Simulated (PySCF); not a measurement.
**How the numerical set-up moves the result for LiPb (quartet)**

Which parts of the numerical set-up matter for LiPb (quartet)? Each run edits the base script.

Computed with PySCF 2.14.0. Level: method and basis as typed in the scripts.

5 further runs of the same task are left out: 1 for a known fault of the program, 4 that didn't finish.

## Step 1: Where the work starts

LiPb (quartet): 2 atoms, charge 0, spin multiplicity 4.

Bond lengths: Li1–Pb2 2.546 Å.

## Step 2: Base script

input.py

```python
from pyscf import gto, scf

mol = gto.M(
    atom='Li 0 0 0; Pb 0 0 2.546',
    basis='sbkjc',
    ecp={'Li': 'sbkjc', 'Pb': 'sbkjc'},
    charge=0,
    spin=3,
    verbose=4,
)
mf = scf.UHF(mol)
mf.kernel()
mf.dip_moment()
print('orbital energies (hartree):', [e[max(0, n-3):n+3].round(4) for e, n in zip(mf.mo_energy, mol.nelec)])
```

Command:

```console
$ OMP_NUM_THREADS=1 python input.py
```

The log of this run is left out.

It gives: E(SCF) = -3.583561 Eh, 10 cycles, ⟨S²⟩ = 3.753, μ = 5.94 D.

The bond length is a typed value, not an optimised one. The quartet is typed in the script; nothing here shows that it is the ground state.

## Step 3: X2c-svpall (core potential off, X2C on)

Edit 1 changes basis set: sbkjc → x2c-svpall; core potential: on → off; spin-free X2C: off → on. The core potential changes with it: totals don't compare.

input.py: that of step 2 with these lines changed.

```diff
@@ -4,4 +4,3 @@
     atom='Li 0 0 0; Pb 0 0 2.546',
-    basis='sbkjc',
-    ecp={'Li': 'sbkjc', 'Pb': 'sbkjc'},
+    basis='x2c-svpall',
     charge=0,
@@ -11,2 +10,3 @@
 mf = scf.UHF(mol)
+mf = mf.sfx2c1e()
 mf.kernel()
```

Command:

```console
$ OMP_NUM_THREADS=1 python input.py
```

What it wrote:

```text
PySCF version 2.14.0

[INPUT] verbose = 4
[INPUT] num. atoms = 2
[INPUT] num. electrons = 85
[INPUT] charge = 0
[INPUT] spin (= nelec alpha-beta = 2S) = 3
[INPUT] symmetry False subgroup None
[INPUT] Mole.unit = angstrom
[INPUT] Symbol           X                Y                Z      unit          X                Y                Z       unit  Magmom
[INPUT]  1 Li     0.000000000000   0.000000000000   0.000000000000 AA    0.000000000000   0.000000000000   0.000000000000 Bohr   0.0
[INPUT]  2 Pb     0.000000000000   0.000000000000   2.546000000000 AA    0.000000000000   0.000000000000   4.811242713143 Bohr   0.0

nuclear repulsion = 51.1302411179576
number of shells = 6
number of NR pGTOs = 198
number of NR cGTOs = 71
basis = x2c-svpall
ecp = {}

******** <class 'pyscf.x2c.sfx2c1e.sfX2C1eUHF'> ********
method = sfX2C1eUHF
initial guess = minao
damping factor = 0
level_shift factor = 0
DIIS = <class 'pyscf.scf.diis.CDIIS'>
diis_start_cycle = 1
diis_space = 8
diis_damp = 0
SCF conv_tol = 1e-09
SCF conv_tol_grad = None
SCF max_cycles = 50
direct_scf = True
direct_scf_tol = 1e-13
number electrons alpha = 44  beta = 41

******** <class 'pyscf.x2c.sfx2c1e.SpinFreeX2CHelper'> ********
approx = 1e
xuncontract = 1
Set gradient conv threshold to 3.16228e-05
init E= -20889.9963549215
[... the frontier-level lines of each cycle are left out ...]

cycle= 1 E= -20890.3871264264  delta_E= -0.391  |g|= 0.079  |ddm|=  1.1
cycle= 2 E= -20890.3970432691  delta_E= -0.00992  |g|= 0.029  |ddm|= 0.298
cycle= 3 E= -20890.3993498531  delta_E= -0.00231  |g|= 0.00965  |ddm|= 0.138
cycle= 4 E= -20890.3997593789  delta_E= -0.00041  |g|= 0.00611  |ddm|= 0.0411
cycle= 5 E= -20890.3999228874  delta_E= -0.000164  |g|= 0.00306  |ddm|= 0.0299
cycle= 6 E= -20890.3999918052  delta_E= -6.89e-05  |g|= 0.000755  |ddm|= 0.0339
cycle= 7 E= -20890.3999935983  delta_E= -1.79e-06  |g|= 0.0003  |ddm|= 0.00602
cycle= 8 E= -20890.3999937949  delta_E= -1.97e-07  |g|= 0.000107  |ddm|= 0.00185
cycle= 9 E= -20890.3999938256  delta_E= -3.07e-08  |g|= 3.28e-05  |ddm|= 0.00075
cycle= 10 E= -20890.3999938297  delta_E= -4.06e-09  |g|= 1.71e-05  |ddm|= 0.000168
cycle= 11 E= -20890.399993831  delta_E= -1.28e-09  |g|= 6.01e-06  |ddm|= 0.000108
cycle= 12 E= -20890.3999938311  delta_E= -1.67e-10  |g|= 1.04e-06  |ddm|= 5.67e-05
Extra cycle  E= -20890.3999938311  delta_E= 3.64e-12  |g|= 4.94e-07  |ddm|= 3.2e-06
converged SCF energy = -20890.3999938311  <S^2> = 3.7610149  2S+1 = 4.0055036
Dipole moment(X, Y, Z, Debye): -0.00000,  0.00000, -6.27716
orbital energies (hartree): [array([-0.2613, -0.2252, -0.2252, -0.0045,  0.0895,  0.0909]), array([-1.0127, -1.0127, -0.4534, -0.0014,  0.0685,  0.0718])]
```

It took 3.9 s on 1 thread of Arm Neoverse V2, shared host.

This run: E(SCF) = -20890.399994 Eh, 12 cycles, ⟨S²⟩ = 3.761, μ = 6.28 D.

## Step 4: Lanl2dz

Edit 2 changes basis set: sbkjc → lanl2dz. The core potential changes with it: totals don't compare.

input.py: that of step 2 with these lines changed.

```diff
@@ -4,4 +4,4 @@
     atom='Li 0 0 0; Pb 0 0 2.546',
-    basis='sbkjc',
-    ecp={'Li': 'sbkjc', 'Pb': 'sbkjc'},
+    basis='lanl2dz',
+    ecp={'Pb': 'lanl2dz'},
     charge=0,
```

Command:

```console
$ OMP_NUM_THREADS=1 python input.py
```

What it wrote:

```text
PySCF version 2.14.0

[INPUT] verbose = 4
[INPUT] num. atoms = 2
[INPUT] num. electrons = 7
[INPUT] charge = 0
[INPUT] spin (= nelec alpha-beta = 2S) = 3
[INPUT] symmetry False subgroup None
[INPUT] Mole.unit = angstrom
[INPUT] Symbol           X                Y                Z      unit          X                Y                Z       unit  Magmom
[INPUT]  1 Li     0.000000000000   0.000000000000   0.000000000000 AA    0.000000000000   0.000000000000   0.000000000000 Bohr   0.0
[INPUT]  2 Pb     0.000000000000   0.000000000000   2.546000000000 AA    0.000000000000   0.000000000000   4.811242713143 Bohr   0.0

nuclear repulsion = 2.494158103315
number of shells = 9
number of NR pGTOs = 34
number of NR cGTOs = 17
basis = lanl2dz
ecp = {'Pb': 'lanl2dz'}

******** <class 'pyscf.scf.uhf.UHF'> ********
method = UHF
initial guess = minao
damping factor = 0
level_shift factor = 0
DIIS = <class 'pyscf.scf.diis.CDIIS'>
diis_start_cycle = 1
diis_space = 8
diis_damp = 0
SCF conv_tol = 1e-09
SCF conv_tol_grad = None
SCF max_cycles = 50
direct_scf = True
direct_scf_tol = 1e-13
number electrons alpha = 5  beta = 2
Set gradient conv threshold to 3.16228e-05
init E= -7.99313435669225
[... the frontier-level lines of each cycle are left out ...]

cycle= 1 E= -10.6857668125466  delta_E= -2.69  |g|= 0.228  |ddm|= 1.81
cycle= 2 E= -10.7867060714659  delta_E= -0.101  |g|= 0.0531  |ddm|= 0.591
cycle= 3 E= -10.7948636706215  delta_E= -0.00816  |g|= 0.0196  |ddm|= 0.233
cycle= 4 E= -10.796918959297  delta_E= -0.00206  |g|= 0.00833  |ddm|= 0.114
cycle= 5 E= -10.7974607285045  delta_E= -0.000542  |g|= 0.00354  |ddm|= 0.0575
cycle= 6 E= -10.7975671566575  delta_E= -0.000106  |g|= 0.000549  |ddm|= 0.0344
cycle= 7 E= -10.7975687852976  delta_E= -1.63e-06  |g|= 0.000156  |ddm|= 0.0047
cycle= 8 E= -10.797568902491  delta_E= -1.17e-07  |g|= 4.58e-05  |ddm|= 0.00113
cycle= 9 E= -10.7975689143242  delta_E= -1.18e-08  |g|= 1.76e-05  |ddm|= 0.000302
cycle= 10 E= -10.7975689157629  delta_E= -1.44e-09  |g|= 3.91e-06  |ddm|= 0.000105
cycle= 11 E= -10.7975689158293  delta_E= -6.64e-11  |g|= 4.72e-07  |ddm|= 2.93e-05
Extra cycle  E= -10.7975689158299  delta_E= -5.51e-13  |g|= 1.79e-07  |ddm|= 1.62e-06
converged SCF energy = -10.7975689158299  <S^2> = 3.7550058  2S+1 = 4.0025021
Dipole moment(X, Y, Z, Debye): -0.00000,  0.00000, -5.69321
orbital energies (hartree): [array([-0.2625, -0.2227, -0.2227, -0.0075,  0.0398,  0.0398]), array([-2.5088, -0.4532, -0.0054,  0.0325,  0.0325])]
```

It took 0.53 s on 1 thread of Arm Neoverse V2, shared host.

This run: E(SCF) = -10.797569 Eh, 11 cycles, ⟨S²⟩ = 3.755, μ = 5.69 D.

## Step 5: Def2-svpd

Edit 3 changes basis set: sbkjc → def2-svpd. The core potential changes with it: totals don't compare.

input.py: that of step 2 with these lines changed.

```diff
@@ -4,4 +4,4 @@
     atom='Li 0 0 0; Pb 0 0 2.546',
-    basis='sbkjc',
-    ecp={'Li': 'sbkjc', 'Pb': 'sbkjc'},
+    basis='def2-svpd',
+    ecp={'Pb': 'def2-svpd'},
     charge=0,
```

Command:

```console
$ OMP_NUM_THREADS=1 python input.py
```

What it wrote:

```text
PySCF version 2.14.0

[INPUT] verbose = 4
[INPUT] num. atoms = 2
[INPUT] num. electrons = 25
[INPUT] charge = 0
[INPUT] spin (= nelec alpha-beta = 2S) = 3
[INPUT] symmetry False subgroup None
[INPUT] Mole.unit = angstrom
[INPUT] Symbol           X                Y                Z      unit          X                Y                Z       unit  Magmom
[INPUT]  1 Li     0.000000000000   0.000000000000   0.000000000000 AA    0.000000000000   0.000000000000   0.000000000000 Bohr   0.0
[INPUT]  2 Pb     0.000000000000   0.000000000000   2.546000000000 AA    0.000000000000   0.000000000000   4.811242713143 Bohr   0.0

nuclear repulsion = 13.7178695682325
number of shells = 18
number of NR pGTOs = 86
number of NR cGTOs = 44
basis = def2-svpd
ecp = {'Pb': 'def2-svpd'}

******** <class 'pyscf.scf.uhf.UHF'> ********
method = UHF
initial guess = minao
damping factor = 0
level_shift factor = 0
DIIS = <class 'pyscf.scf.diis.CDIIS'>
diis_start_cycle = 1
diis_space = 8
diis_damp = 0
SCF conv_tol = 1e-09
SCF conv_tol_grad = None
SCF max_cycles = 50
direct_scf = True
direct_scf_tol = 1e-13
number electrons alpha = 14  beta = 11
Set gradient conv threshold to 3.16228e-05
init E= -174.803466677232
[... the frontier-level lines of each cycle are left out ...]

cycle= 1 E= -198.833454443203  delta_E=  -24  |g|= 0.892  |ddm|= 9.19
cycle= 2 E= -199.239169531257  delta_E= -0.406  |g|= 0.376  |ddm|= 3.13
cycle= 3 E= -199.290267836638  delta_E= -0.0511  |g|= 0.0295  |ddm|= 0.593
cycle= 4 E= -199.291890652664  delta_E= -0.00162  |g|= 0.0122  |ddm|= 0.109
cycle= 5 E= -199.292264460805  delta_E= -0.000374  |g|= 0.00252  |ddm|= 0.0718
cycle= 6 E= -199.292286349497  delta_E= -2.19e-05  |g|= 0.00106  |ddm|= 0.0134
cycle= 7 E= -199.292292140573  delta_E= -5.79e-06  |g|= 0.000505  |ddm|= 0.0062
cycle= 8 E= -199.292293641781  delta_E= -1.5e-06  |g|= 0.000127  |ddm|= 0.00393
cycle= 9 E= -199.292293710348  delta_E= -6.86e-08  |g|= 3.78e-05  |ddm|= 0.000882
cycle= 10 E= -199.292293715664  delta_E= -5.32e-09  |g|= 9.22e-06  |ddm|= 0.000284
cycle= 11 E= -199.292293715974  delta_E= -3.1e-10  |g|= 2.73e-06  |ddm|= 7.06e-05
Extra cycle  E= -199.292293715995  delta_E= -2.14e-11  |g|= 1.52e-06  |ddm|= 1.03e-05
converged SCF energy = -199.292293715995  <S^2> = 3.760773  2S+1 = 4.0053829
Dipole moment(X, Y, Z, Debye): -0.00000,  0.00000, -5.89621
orbital energies (hartree): [array([-0.2642, -0.2263, -0.2263, -0.0106,  0.0436,  0.0436]), array([-1.0155, -1.0155, -0.4571, -0.0086,  0.0333,  0.0333])]
```

It took 0.67 s on 1 thread of Arm Neoverse V2, shared host.

Outcome: E(SCF) = -199.292294 Eh, 11 cycles, ⟨S²⟩ = 3.761, μ = 5.90 D.

## Step 6: All runs together

```csv
run,E(SCF) (hartree),from base (eV),cycles,"gap, α spin (eV)",SCF dipole (D),functions
base,-3.583561,0,10,5.77,5.94,16
"x2c-svpall (core potential off, X2C on)",-20890.399994,not comparable,12,6.01,6.28,71
lanl2dz,-10.797569,not comparable,11,5.86,5.69,17
def2-svpd,-199.292294,not comparable,11,5.87,5.90,44
```

Wall time on 1 thread of Arm Neoverse V2, shared host, start-up included: base 0.55 s; x2c-svpall (core potential off, X2C on) 3.9 s; lanl2dz 0.53 s; def2-svpd 0.67 s.

In words: The dearest run is “x2c-svpall (core potential off, X2C on)”, at 3.9 s against 0.55 s.
